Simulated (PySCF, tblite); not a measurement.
# C20H14F3 radical: spin distribution

Aim: compute the spin distribution of C20H14F3 radical (`FC(F)(F)c1cccc([C](c2ccccc2)c2ccccc2)c1`).

Computed with tblite 0.8.0 and PySCF 2.14.0 and routines of our own; the level stands in each step. Atoms count from 0.

## Step 1: The system as given

37 atoms, charge 0, multiplicity 2; geometry from: force field, distance geometry or constructed start.

## Step 2: Relaxing the molecule with GFN2-xTB

What the job is given:

```
{"job": {"kind": "relax", "xc": "GFN2-xTB", "basis": "xTB"}, "charge": 0, "multiplicity": 2}
F      3.476400     3.554600     1.245100
C      3.768100     2.235800     1.354000
F      5.134600     2.148100     1.280100
F      3.456500     1.890900     2.634200
C      3.060400     1.391600     0.333100
C      3.689700     1.045700    -0.876100
C      3.021900     0.287200    -1.833400
C      1.713700    -0.128400    -1.596600
C      1.056700     0.207300    -0.408600
C     -0.362400    -0.234000    -0.160300
C     -0.772900    -1.645500    -0.472000
C      0.035800    -2.725300    -0.087100
C     -0.348500    -4.034500    -0.369700
C     -1.538400    -4.282000    -1.049600
C     -2.356100    -3.212400    -1.431900
C     -1.973300    -1.904500    -1.138900
C     -1.362300     0.737900     0.395100
C     -2.216800     0.353200     1.438800
C     -3.146500     1.261400     1.962100
C     -3.229600     2.550400     1.442200
C     -2.392700     2.941800     0.400800
C     -1.460900     2.037500    -0.121900
C      1.741200     0.978400     0.554900
H      4.710700     1.363700    -1.071200
H      3.518300     0.020500    -2.759100
H      1.194000    -0.718800    -2.357100
H      0.971800    -2.549000     0.444700
H      0.288700    -4.863300    -0.070200
H     -1.838400    -5.302200    -1.272100
H     -3.285500    -3.406900    -1.953300
H     -2.612800    -1.086400    -1.459500
H     -2.160000    -0.642800     1.862900
H     -3.802100     0.955100     2.769600
H     -3.954000     3.250600     1.848500
H     -2.456500     3.945100    -0.011800
H     -0.816100     2.357100    -0.941500
H      1.240300     1.243700     1.476600
```

Run with:

```
OMP_NUM_THREADS=1 python large_run.py task.json out
```

One launch serves the whole session: the jobs run in the order shown.

The program printed:

```text
step      E/eV     max force
  0   -1744.23269    1.712
  1   -1744.35399    0.657
  2   -1744.39913    0.509
  3   -1744.44841    0.427
  4   -1744.46912    0.258
  5   -1744.48641    0.244
  6   -1744.50353    0.261
  7   -1744.52531    0.239
  8   -1744.54525    0.232
  9   -1744.56111    0.219
 10   -1744.57261    0.224
 11   -1744.58143    0.187
 12   -1744.58773    0.134
 13   -1744.59212    0.127
 14   -1744.59561    0.155
 15   -1744.59895    0.115
 16   -1744.60248    0.103
 17   -1744.60612    0.102
 18   -1744.60957    0.146
 19   -1744.61280    0.144
 20   -1744.61620    0.124
 21   -1744.62041    0.114
 22   -1744.62622    0.194
 23   -1744.63427    0.262
 24   -1744.64429    0.262
 25   -1744.65495    0.206
 26   -1744.66546    0.222
 27   -1744.67576    0.227
 28   -1744.68533    0.228
 29   -1744.69336    0.163
 30   -1744.69928    0.130
 31   -1744.70355    0.110
 32   -1744.70731    0.132
 33   -1744.71109    0.103
 34   -1744.71483    0.111
 35   -1744.71847    0.103
 36   -1744.72215    0.127
 37   -1744.72600    0.137
 38   -1744.73000    0.118
 39   -1744.73419    0.119
 40   -1744.73895    0.115
 41   -1744.74413    0.138
 42   -1744.74782    0.128
 43   -1744.75045    0.083
 44   -1744.75210    0.066
 45   -1744.75345    0.062
 46   -1744.75461    0.076
 47   -1744.75575    0.074
 48   -1744.75704    0.068
 49   -1744.75844    0.069
 50   -1744.75978    0.067
 51   -1744.76094    0.059
 52   -1744.76205    0.058
 53   -1744.76323    0.068
 54   -1744.76442    0.060
 55   -1744.76539    0.045
 56   -1744.76601    0.033
 57   -1744.76635    0.029
 58   -1744.76657    0.023
 59   -1744.76677    0.022
 60   -1744.76696    0.024
 61   -1744.76714    0.024
 62   -1744.76731    0.030
 63   -1744.76746    0.027
 64   -1744.76762    0.019
```

Relaxation path:

| step | energy from step 0 (eV) | largest force (eV/Å) |
| --- | --- | --- |
| 0 | 0.0000 | 1.7120 |
| 1 | -0.1213 | 0.6565 |
| 2 | -0.1664 | 0.5090 |
| 3 | -0.2157 | 0.4265 |
| 4 | -0.2364 | 0.2581 |
| 5 | -0.2537 | 0.2443 |
| 6 | -0.2708 | 0.2606 |
| 7 | -0.2926 | 0.2393 |
| 8 | -0.3126 | 0.2321 |
| 12 | -0.3550 | 0.1336 |
| 17 | -0.3734 | 0.1021 |
| 22 | -0.3935 | 0.1941 |
| 26 | -0.4328 | 0.2224 |
| 31 | -0.4709 | 0.1097 |
| 36 | -0.4895 | 0.1279 |
| 41 | -0.5114 | 0.1378 |
| 45 | -0.5208 | 0.0614 |
| 50 | -0.5271 | 0.0679 |
| 55 | -0.5327 | 0.0457 |
| 60 | -0.5343 | 0.0232 |
| 61 | -0.5344 | 0.0240 |
| 62 | -0.5346 | 0.0301 |
| 63 | -0.5348 | 0.0279 |
| 64 | -0.5349 | 0.0193 |

Close pairs (by a distance rule), those that changed most:

```
   bond  before (Å)  after (Å)  change (Å)
  C8–C9       1.507      1.440      -0.066
 C9–C10       1.503      1.440      -0.063
 C9–C16       1.501      1.440      -0.061
  C1–F2       1.371      1.341      -0.030
C17–C18       1.401      1.378      -0.023
C20–C21       1.400      1.379      -0.021
 C4–C22       1.400      1.383      -0.017
  C1–F3       1.362      1.345      -0.017
```

The next job starts from the end point, and lists it.

## Step 3: Harmonic vibrations with GFN2-xTB

What the job is given:

```
{"job": {"kind": "ir", "xc": "GFN2-xTB", "basis": "xTB"}, "charge": 0, "multiplicity": 2}
F      3.236536     3.655118     1.017768
C      3.619543     2.378976     1.233163
F      4.959107     2.375048     1.164374
F      3.307893     2.113869     2.514535
C      2.971929     1.425839     0.270520
C      3.694229     0.916832    -0.803402
C      3.063003     0.039582    -1.672936
C      1.751387    -0.329806    -1.469850
C      1.008794     0.179906    -0.389607
C     -0.354819    -0.226479    -0.165304
C     -0.753442    -1.574633    -0.476124
C      0.159332    -2.639028    -0.368299
C     -0.227051    -3.933830    -0.638517
C     -1.528708    -4.210637    -1.031961
C     -2.442681    -3.173525    -1.151981
C     -2.066611    -1.875946    -0.877943
C     -1.306196     0.704455     0.382953
C     -2.358313     0.265861     1.205411
C     -3.273888     1.158171     1.719757
C     -3.176332     2.511083     1.427051
C     -2.143886     2.964207     0.617867
C     -1.217726     2.080068     0.107127
C      1.647736     1.083072     0.474099
H      4.725982     1.195190    -0.948649
H      3.608834    -0.356726    -2.515317
H      1.269336    -1.003543    -2.162567
H      1.165453    -2.438123    -0.029960
H      0.486614    -4.738686    -0.535822
H     -1.826990    -5.226031    -1.244887
H     -3.454926    -3.383868    -1.466676
H     -2.778711    -1.072805    -0.999372
H     -2.422400    -0.781383     1.461970
H     -4.069039     0.801498     2.358542
H     -3.897905     3.206538     1.828402
H     -2.068262     4.015726     0.381193
H     -0.432510     2.437949    -0.543101
H      1.117535     1.477916     1.328100
```

The program printed:

```text
mode    cm-1     km/mol
  1      11.4      0.07
  2      27.9      0.55
  3      41.7      0.27
  4      60.3      0.24
  5      64.2      0.03
  6      73.3      0.09
  7      95.7      0.32
  8     127.3      0.95
  9     135.5      0.63
 10     216.1      0.37
 11     219.2      0.25
 12     226.3      0.02
 13     254.1      1.00
 14     291.7      0.53
 15     308.7      0.62
 16     316.9      0.05
 17     338.3      8.02
 18     371.4      0.27
 19     375.8      1.29
 20     386.9      0.11
 21     404.3      1.83
 22     424.4      1.23
 23     458.9      1.61
 24     462.9      5.05
 25     521.7      3.08
 26     550.8      4.19
 27     582.1      2.15
 28     586.3      4.08
 29     589.3      7.60
 30     597.3      1.38
 31     607.6     28.99
 32     634.4      2.00
 33     666.2      6.26
 34     667.1      8.58
 35     668.2      4.62
 36     686.1      2.68
 37     750.6      3.97
 38     756.3     27.70
 39     773.8      1.89
 40     792.7     25.13
 41     867.6      3.20
 42     874.8      0.74
 43     882.2      0.32
 44     893.6      0.36
 45     897.3      0.19
 46     904.3      0.37
 47     915.2      0.03
 48     927.1      0.16
 49     928.0      0.34
 50     931.1      0.50
 51     934.1      0.45
 52     937.2      1.61
 53     940.0     31.81
 54     974.3      6.25
 55     998.6      1.34
 56    1004.5      7.41
 57    1027.5    284.82
 58    1057.9    179.53
 59    1082.4      0.56
 60    1083.2      1.04
 61    1092.6    151.79
 62    1123.9      0.76
 63    1127.1      0.53
 64    1139.4      3.04
 65    1180.8      0.19
 66    1181.1      0.25
 67    1182.4     37.58
 68    1190.6      2.20
 69    1197.4      0.52
 70    1206.4     15.66
 71    1245.4    118.76
 72    1267.7     33.83
 73    1277.8      1.59
 74    1283.6      7.65
 75    1315.3      8.58
 76    1321.8      2.69
 77    1325.5      0.13
 78    1327.2      6.88
 79    1334.9     24.97
 80    1416.6     12.63
 81    1425.8      6.01
 82    1430.4      1.90
 83    1449.1      1.46
 84    1450.4      7.73
 85    1456.9      0.64
 86    1549.0      1.25
 87    1551.9      1.07
 88    1552.7      0.52
 89    1571.7     18.62
 90    1574.5      0.80
 91    1589.1      2.94
 92    3072.4     16.13
 93    3073.3      3.23
 94    3073.8     13.36
 95    3074.7      5.85
 96    3083.8     12.62
 97    3084.5     37.72
 98    3086.0     80.75
 99    3087.4      6.80
100    3087.9     37.75
101    3093.6      3.10
102    3095.6     86.05
103    3096.1     30.40
104    3098.0     22.05
105    3110.1     11.94
```

The strongest bands and the atoms that carry them (share of the mass-weighted mode):

```csv
cm⁻¹,km/mol,atoms
1028,284.8,"C1 74 %, F0 17 %"
1058,179.5,"C1 65 %, F3 14 %"
1093,151.8,"C1 34 %, H36 15 %, H24 11 %, F2 11 %"
1245,118.8,"C1 20 %, H36 16 %, C4 15 %"
3084,37.7,"H26 32 %, H35 14 %, H28 11 %, H30 11 %"
3086,80.8,"H30 31 %, H26 10 %, H29 10 %"
3088,37.8,"H31 43 %, H30 17 %"
3096,86.0,"H28 35 %, H33 26 %"
```

## Step 4: Spin distribution: UKS B3LYP/6-31G*

The job, as its differences from that of step 3:

```diff
@@ -1,2 +1,2 @@
-{"job": {"kind": "ir", "xc": "GFN2-xTB", "basis": "xTB"}, "charge": 0, "multiplicity": 2}
+{"job": {"kind": "spin", "xc": "B3LYP", "basis": "6-31G*", "grid": 1}, "charge": 0, "multiplicity": 2}
 F      3.236536     3.655118     1.017768
```

Method: UKS B3LYP/6-31G* single point, non-relativistic, gas phase.

The program printed:

```text
start: PBE on a coarse grid of 31743 points
cycle   1  E = -1068.6783719544  dE =  3.745e+00  |g| = 8.255e-01  |ddm| = 4.783e+00
cycle   2  E = -1068.2090967093  dE =  4.693e-01  |g| = 1.421e+00  |ddm| = 1.976e+00
cycle   3  E = -1068.9571955796  dE = -7.481e-01  |g| = 2.079e-01  |ddm| = 1.290e+00
cycle   4  E = -1068.9755886577  dE = -1.839e-02  |g| = 9.408e-02  |ddm| = 3.427e-01
cycle   5  E = -1068.9797809352  dE = -4.192e-03  |g| = 4.660e-02  |ddm| = 1.563e-01
cycle   6  E = -1068.9808275895  dE = -1.047e-03  |g| = 1.724e-02  |ddm| = 6.464e-02
cycle   7  E = -1068.9809553272  dE = -1.277e-04  |g| = 8.794e-03  |ddm| = 2.840e-02
final grid: 140141 points
cycle   8  E = -1070.0432227679  dE = -6.204e-03  |g| = 7.550e-02  |ddm| = 2.772e-01
cycle   9  E = -1070.0397381873  dE =  3.485e-03  |g| = 1.219e-01  |ddm| = 1.531e-01
cycle  10  E = -1070.0451753884  dE = -5.437e-03  |g| = 1.738e-02  |ddm| = 1.113e-01
cycle  11  E = -1070.0453542811  dE = -1.789e-04  |g| = 3.860e-03  |ddm| = 2.468e-02
cycle  12  E = -1070.0453713342  dE = -1.705e-05  |g| = 2.916e-03  |ddm| = 8.392e-03
cycle  13  E = -1070.0453803284  dE = -8.994e-06  |g| = 1.302e-03  |ddm| = 5.439e-03
cycle  14  E = -1070.0453841063  dE = -3.778e-06  |g| = 8.277e-04  |ddm| = 4.041e-03
cycle  15  E = -1070.0453829493  dE =  1.157e-06  |g| = 3.377e-04  |ddm| = 2.582e-03
cycle  16  E = -1070.0453848460  dE = -1.897e-06  |g| = 1.772e-04  |ddm| = 8.354e-04
cycle  17  E = -1070.0453846875  dE =  1.586e-07  |g| = 1.022e-04  |ddm| = 5.541e-04
cycle  18  E = -1070.0453838914  dE =  7.961e-07  |g| = 5.962e-05  |ddm| = 2.238e-04
converged SCF energy = -1070.0453838914
<S^2> = 0.7770

atom   charge     spin (Mulliken)
  0 F   -0.2944  -0.0012
  1 C    0.8726   0.0014
  2 F   -0.2946  -0.0002
  3 F   -0.2944  -0.0006
  4 C   -0.0254  -0.0649
  5 C   -0.1596   0.1373
  6 C   -0.1356  -0.0659
  7 C   -0.1660   0.1251
  8 C    0.0844  -0.1244
  9 C   -0.0371   0.6162
 10 C    0.0970  -0.1290
 11 C   -0.1788   0.1352
 12 C   -0.1307  -0.0712
 13 C   -0.1247   0.1467
 14 C   -0.1312  -0.0712
 15 C   -0.1802   0.1353
 16 C    0.0992  -0.1273
 17 C   -0.1799   0.1326
 18 C   -0.1310  -0.0698
 19 C   -0.1236   0.1438
 20 C   -0.1302  -0.0699
 21 C   -0.1778   0.1329
 22 C   -0.2147   0.1293
 23 H    0.1505  -0.0064
 24 H    0.1366   0.0029
 25 H    0.1496  -0.0056
 26 H    0.1435  -0.0060
 27 H    0.1294   0.0031
 28 H    0.1285  -0.0071
 29 H    0.1293   0.0031
 30 H    0.1455  -0.0060
 31 H    0.1458  -0.0059
 32 H    0.1295   0.0031
 33 H    0.1291  -0.0069
 34 H    0.1315   0.0030
 35 H    0.1427  -0.0060
 36 H    0.1649  -0.0055

charge  mult   E - E0 / eV    <S^2>
   0     4       4.3385     3.806
   1     1       5.9042     0.000
  -1     1      -1.1328     0.000
```

It took 2.7 min on 1 thread of Arm Neoverse V2, shared host; peak memory 0.6 GiB.

From this job:

```csv
quantity,value
⟨S²⟩,0.777
```

Mulliken spin populations:

F0 0.00; C1 0.00; F2 0.00; F3 0.00; C4 -0.06; C5 0.14; C6 -0.07; C7 0.13; C8 -0.12; C9 0.62; C10 -0.13; C11 0.14; C12 -0.07; C13 0.15; C14 -0.07; C15 0.14; C16 -0.13; C17 0.13; C18 -0.07; C19 0.14; C20 -0.07; C21 0.13; C22 0.13; H23 -0.01; H24 0.00; H25 -0.01; H26 -0.01; H27 0.00; H28 -0.01; H29 0.00; H30 -0.01; H31 -0.01; H32 0.00; H33 -0.01; H34 0.00; H35 -0.01; H36 -0.01

## Step 5: What came out

```
                                 quantity                                     value
strongest single infrared mode (GFN2-xTB)                     1028 cm⁻¹, 285 km/mol
             zero-point energy (GFN2-xTB)                            171.2 kcal/mol
          ⟨S²⟩ (step 4, UKS B3LYP/6-31G*)                                     0.777
                   largest Mulliken spins  C9 +0.62, C13 +0.15, C19 +0.14, C5 +0.14
                 charge 0, multiplicity 4                  +4.34 eV from this state
                 charge 1, multiplicity 1                  +5.90 eV from this state
                charge -1, multiplicity 1                  -1.13 eV from this state
```

**Reading.** All 105 modes are real, so the xTB geometry is a minimum. The strongest single mode, at 1028 cm⁻¹, moves mainly C1. GFN2-xTB is a fitted tight-binding method: band positions and strengths are rough. Its intensities can rank the bands wrongly. The largest spin population, +0.62, lies on C9.
